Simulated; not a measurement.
# LaTeI: the cost of one run

Program: an electronic-structure code. Level of theory: DFT PBE+D3(BJ), scalar-relativistic, plane waves, PAW. These are calculated values, not measurements.

1 further run of the same task is left out (it didn't finish).

## 1. The starting structure

Symmetry: P3m1, No. 156, trigonal system. The conventional cell has a = 4.677 Å, b = 4.677 Å, c = 32.000 Å, α = 90.00°, β = 90.00°, γ = 120.00°. Around La (site symmetry 3m) lie 3 Te at 3.30 Å and 3 I at 3.30 Å. Te (site symmetry 3m) is surrounded by 3 La at 3.30 Å. I (site symmetry 3m) is surrounded by 3 La at 3.30 Å.

Structure file:

```cif
data_structure
_symmetry_space_group_name_H-M 'P 1'
_symmetry_Int_Tables_number 1
_cell_length_a 4.6769
_cell_length_b 4.6769
_cell_length_c 32.0000
_cell_angle_alpha 90.000
_cell_angle_beta 90.000
_cell_angle_gamma 120.000
_cell_volume 606.16
loop_
_atom_site_label
_atom_site_type_symbol
_atom_site_fract_x
_atom_site_fract_y
_atom_site_fract_z
_atom_site_occupancy
La1 La 0.00000 0.00000 0.50000 1
Te1 Te 0.33333 0.66667 0.55951 1
I1 I 0.66667 0.33333 0.44049 1
```

## 2. Probe: one point at the start

The sheet is isolated along c: the input cuts the Coulomb interaction between periodic copies.

File input.yaml:

```yaml
crystal:
  lattice:
    - [4.67685504, 0.0, 0.0]
    - [-2.33842752, 4.0502752745, 0.0]
    - [0.0, 0.0, 32.0]
  atoms:
    - { symbol: La, position: [0.0, 0.0, 0.5] }
    - { symbol: Te, position: [0.3333333333, 0.6666666667, 0.5595084229] }
    - { symbol: I, position: [0.6666666667, 0.3333333333, 0.4404915771] }
  periodic: [true, true, false]
basis:
  ecutwfc: 420
kpoints:
  mp_grid: { grid: [6, 6, 1] }
hamiltonian:
  xc: pbe
  dispersion: d3bj
scf:
  occupations: { method: gaussian, width: 0.1 }
output:
  forces: true
  stress: true
  eigenvalues: true
```

On the command line:

```sh
$ dft run input.yaml --threads 2 --pin off --max-ram 5632MiB --backend cpu --events-out ev --progress --plain --runs-dir out
```

Q: Estimate wall time and peak memory on 2 threads of Arm Neoverse V1, shared host.

About 5.7 s, with a peak of 0.7 GiB.
